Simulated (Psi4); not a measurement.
# SnH3O2 (SMILES [OH][SnH][OH]) at U-wB97X/def2-SVPD (core potential)

What is the vertical electron affinity of SnH3O2 at U-wB97X/def2-SVPD (core potential)? 

The results are computed with Psi4 1.11.

1 further run of the same task is left out (set aside as unsound or not needed).

### 1 The molecule

The species is SnH3O2 (6 atoms), meant as a doublet with charge 0. As SMILES, `[OH][SnH][OH]`. The shape is that of a PBE0-D4/def2-TZVP optimisation. This is one conformer, not always the lowest.

Bond lengths: O1–Sn2 1.978 Å, Sn2–O3 1.963 Å, O1–H4 0.960 Å, Sn2–H5 1.748 Å, O3–H6 0.962 Å. Angles: O1–Sn2–O3 99.7°, O1–Sn2–H5 110.6°, O3–Sn2–H5 104.3°, Sn2–O1–H4 115.0°, Sn2–O3–H6 112.0°.

### 2 Energy and gradient at U-wB97X/def2-SVPD (core potential)

The input, h3o2sn.xyz:

```xyz
6
H3O2Sn
O     -1.248300    -0.684700    -0.233400
Sn     0.417000     0.302500    -0.639600
O      1.413900    -0.038300     1.016700
H     -1.852000    -0.783400    -0.973600
H      0.128600     2.026100    -0.624300
H      1.182700    -0.886000     1.408100
```

The input, calc.py:

```python
import psi4

psi4.set_memory('2200 MB')
psi4.set_num_threads(1)
psi4.set_output_file('run.log', False)

with open('h3o2sn.xyz') as f:
    atoms = ''.join(f.readlines()[2:])
mol = psi4.geometry('0 2\n' + atoms + 'symmetry c1\nno_reorient\nno_com')

options = {'basis': 'def2-SVPD', 'reference': 'uks', 'puream': True, 'e_convergence': 1e-09, 'd_convergence': 1e-08, 'scf_type': 'pk', 'dft_radial_points': 99, 'dft_spherical_points': 590, 'maxiter': 100}
psi4.set_options(options)

E, wfn = psi4.gradient('WB97X', return_wfn=True)
psi4.oeprop(wfn, 'MULLIKEN_CHARGES', 'DIPOLE', 'QUADRUPOLE', title='WB97X')
print('gradient / Eh bohr^-1')
print(E.np.round(6))
print(f'energy = {wfn.energy():.10f} Eh')
```

The run is started by

```console
python calc.py
```

run.log, shortened:

```text
[...]
    !!!  WARNING: ECP capability is in beta. Please check occupations closely.  !!!
[...]
  Running in c1 symmetry.
[...]
  Nuclear repulsion =  136.297544318308439
[...]
  Multiplicity = 2
[...]
  Nalpha       = 21
  Nbeta        = 20
[...]
    Number of basis functions: 102
[...]
   @UKS iter   1:  -366.03364234492898   -1.53747e+00   9.74482e-03 DIIS/ADIIS
[...]
   @UKS iter  14:  -366.43553337968950   -1.30171e-11   5.02685e-09 DIIS
[...]
   @S^2 Observed:                7.569500443E-01
[...]
    Orbital Energies [Eh]
    ---------------------
    Alpha Occupied:
       1A    -19.209255     2A    -19.204758     3A     -5.228983
       4A     -3.578795     5A     -3.577791     6A     -3.575668
       7A     -1.187180     8A     -1.175315     9A     -1.163229
      10A     -1.162055    11A     -1.161439    12A     -1.086005
      13A     -1.061252    14A     -0.656584    15A     -0.585761
      16A     -0.529545    17A     -0.472243    18A     -0.453272
      19A     -0.431305    20A     -0.424900    21A     -0.315728
    Alpha Virtual:
      22A      0.049198    23A      0.064251    24A      0.073871
      25A      0.109040    26A      0.139641    27A      0.149795
[...]
  @UKS Final Energy:  -366.43553337968950
   => Energetics <=
    Nuclear Repulsion Energy =            136.2975443183084394
    One-Electron Energy =                -856.8878489216851904
    Two-Electron Energy =                 379.5712190168517850
    DFT Exchange-Correlation Energy =     -25.4164477931644868
    Empirical Dispersion Energy =           0.0000000000000000
    VV10 Nonlocal Energy =                  0.0000000000000000
    Total Energy =                       -366.4355333796895025
[...]
  -Total Gradient:
     Atom            X                  Y                   Z
    ------   -----------------  -----------------  -----------------
       1        0.009272838815     0.005179493242    -0.000932698461
       2       -0.004810627164    -0.009965998505     0.013261144663
       3       -0.005112593479     0.003045378979    -0.009750719159
       4        0.002264297143     0.001335472576    -0.000847086393
       5        0.000126928508    -0.000103635779     0.000038640777
       6       -0.001307214905     0.000633516475    -0.002339889893
[...]
 Multipole Moments:
 ------------------------------------------------------------------------------------
     Multipole            Electronic (a.u.)      Nuclear  (a.u.)        Total (a.u.)
 ------------------------------------------------------------------------------------
 L = 1.  Multiply by 2.5417464519 to convert [e a0] to [Debye]
 Dipole X            :        -19.0325691           18.8180817           -0.2144874
 Dipole Y            :         -2.3899577            2.3200168           -0.0699409
 Dipole Z            :         14.1209653          -15.1076045           -0.9866392
 Magnitude           :                                                    1.0121035
 L = 2.  Multiply by 1.3450342976 to convert [e a0^2] to [Debye ang]
 Quadrupole XX       :       -161.4902055          132.5925945          -28.8976109
 Quadrupole XY       :        -36.0939670           35.1505096           -0.9434574
[...]
  Mulliken Charges: (a.u.)
   Center  Symbol    Alpha    Beta     Spin     Total
       1     O     4.40084  4.29558  0.10527 -0.69642
       2    SN    10.71563 10.13622  0.57941  1.14815
       3     O     4.42255  4.32337  0.09918 -0.74591
       4     H     0.42983  0.43750 -0.00767  0.13266
       5     H     0.61820  0.38930  0.22890 -0.00750
       6     H     0.41295  0.41803 -0.00508  0.16902
   Total alpha = 21.00000, Total beta = 20.00000, Total charge = -0.00000
```

The script printed:

```text
gradient / Eh bohr^-1
[[ 9.2730e-03  5.1790e-03 -9.3300e-04]
 [-4.8110e-03 -9.9660e-03  1.3261e-02]
 [-5.1130e-03  3.0450e-03 -9.7510e-03]
 [ 2.2640e-03  1.3350e-03 -8.4700e-04]
 [ 1.2700e-04 -1.0400e-04  3.9000e-05]
 [-1.3070e-03  6.3400e-04 -2.3400e-03]]
energy = -366.4355333797 Eh
```

Wall time 27 s (1 thread of AMD EPYC 9R45 (Zen 5), shared host); peak memory 0.96 GiB.

### 3 The singlet anion: a single-point energy at wB97X/def2-SVPD (core potential)

The input, h3o2sn.in:

```
memory 2200 MB

molecule molecule1 {
  -1 1
  O
  Sn 1 r2
  O 2 r3 1 a3
  H 1 r4 2 a4 3 d4
  H 2 r5 3 a5 1 d5
  H 3 r6 2 a6 5 d6

  r2 = 1.978076
  r3 = 1.962978
  a3 = 99.6503
  r4 = 0.960256
  a4 = 114.97879
  d4 = -170.37312
  r5 = 1.747629
  a5 = 104.33832
  d5 = 114.29614
  r6 = 0.961895
  a6 = 111.97919
  d6 = 144.70045
  units angstrom
  symmetry c1
  no_reorient
  no_com
}

set basis def2-SVPD
set reference rks
set puream true
set e_convergence 1e-09
set d_convergence 1e-08
set scf_type pk
set dft_radial_points 99
set dft_spherical_points 590

result, w = energy('wb97x', return_wfn=True)
oeprop(w, 'DIPOLE', 'QUADRUPOLE', 'MAYER_INDICES')
```

The run is started by

```console
psi4 h3o2sn.in h3o2sn.out -n 1
```

h3o2sn.out, shortened:

```text
[...]
    !!!  WARNING: ECP capability is in beta. Please check occupations closely.  !!!
[...]
  Running in c1 symmetry.
[...]
  Nuclear repulsion =  136.297566665365679
[...]
  Multiplicity = 1
[...]
  Nalpha       = 21
  Nbeta        = 21
[...]
    Number of basis functions: 102
[...]
   @RKS iter   1:  -365.97805394268414   -1.43441e+00   1.05592e-02 DIIS/ADIIS
[...]
   @RKS iter  13:  -366.49952455925740   -1.77351e-11   6.62371e-09 DIIS
[...]
    Orbital Energies [Eh]
    ---------------------
    Doubly Occupied:
       1A    -18.997697     2A    -18.997433     3A     -4.978844
       4A     -3.330030     5A     -3.328046     6A     -3.323557
       7A     -0.949228     8A     -0.932951     9A     -0.914437
      10A     -0.911763    11A     -0.910529    12A     -0.870634
      13A     -0.847301    14A     -0.439808    15A     -0.383513
      16A     -0.312555    17A     -0.257633    18A     -0.243744
      19A     -0.226153    20A     -0.216348    21A     -0.062532
[...]
  @RKS Final Energy:  -366.49952455925740
   => Energetics <=
    Nuclear Repulsion Energy =            136.2975666653656788
    One-Electron Energy =                -866.1067202823587650
    Two-Electron Energy =                 388.8416693826999904
    DFT Exchange-Correlation Energy =     -25.5320403249643242
    Empirical Dispersion Energy =           0.0000000000000000
    VV10 Nonlocal Energy =                  0.0000000000000000
    Total Energy =                       -366.4995245592573951
[...]
 Multipole Moments:
 ------------------------------------------------------------------------------------
     Multipole            Electronic (a.u.)      Nuclear  (a.u.)        Total (a.u.)
 ------------------------------------------------------------------------------------
 L = 1.  Multiply by 2.5417464519 to convert [e a0] to [Debye]
 Dipole X            :          1.4172481           -1.3111693            0.1060788
 Dipole Y            :         15.4800856          -15.1849531            0.2951325
 Dipole Z            :         14.3108196          -14.7010167           -0.3901971
 Magnitude           :                                                    0.5006093
 L = 2.  Multiply by 1.3450342976 to convert [e a0^2] to [Debye ang]
 Quadrupole XX       :        -45.1330225            9.2720288          -35.8609937
 Quadrupole XY       :          5.6008655           -7.3228187           -1.7219533
[...]
```

It took 12 s on 1 thread of AMD EPYC 9R45 (Zen 5), shared host; peak memory 0.96 GiB.

### 4 Results

At U-wB97X/def2-SVPD (core potential):

| quantity | value |
| --- | --- |
| doublet SnH3O2: total energy | -366.43553 Eh |
| doublet SnH3O2: dipole moment | 2.57 D |
| doublet SnH3O2: HOMO energy (highest over α and β) | -8.59 eV |
| doublet SnH3O2: LUMO energy (lowest over α and β) | -2.07 eV |
| doublet SnH3O2: ⟨S²⟩ | 0.757 |
| doublet SnH3O2: largest force on an atom | 0.888 eV/Å |
| singlet anion: total energy | -366.49952 Eh |
| singlet anion: HOMO energy | -1.70 eV |
| singlet anion: LUMO energy | 5.66 eV |
| singlet anion: HOMO–LUMO gap (to an unbound level, set by the basis) | 7.36 eV |
| vertical electron affinity (to the singlet anion) | 1.741 eV |

What this shows: At fixed nuclei the extra electron is bound by 1.74 eV (40 kcal/mol). The largest force (doublet SnH3O2) is 0.89 eV/Å: the shape isn't a stationary point for this species at this level.
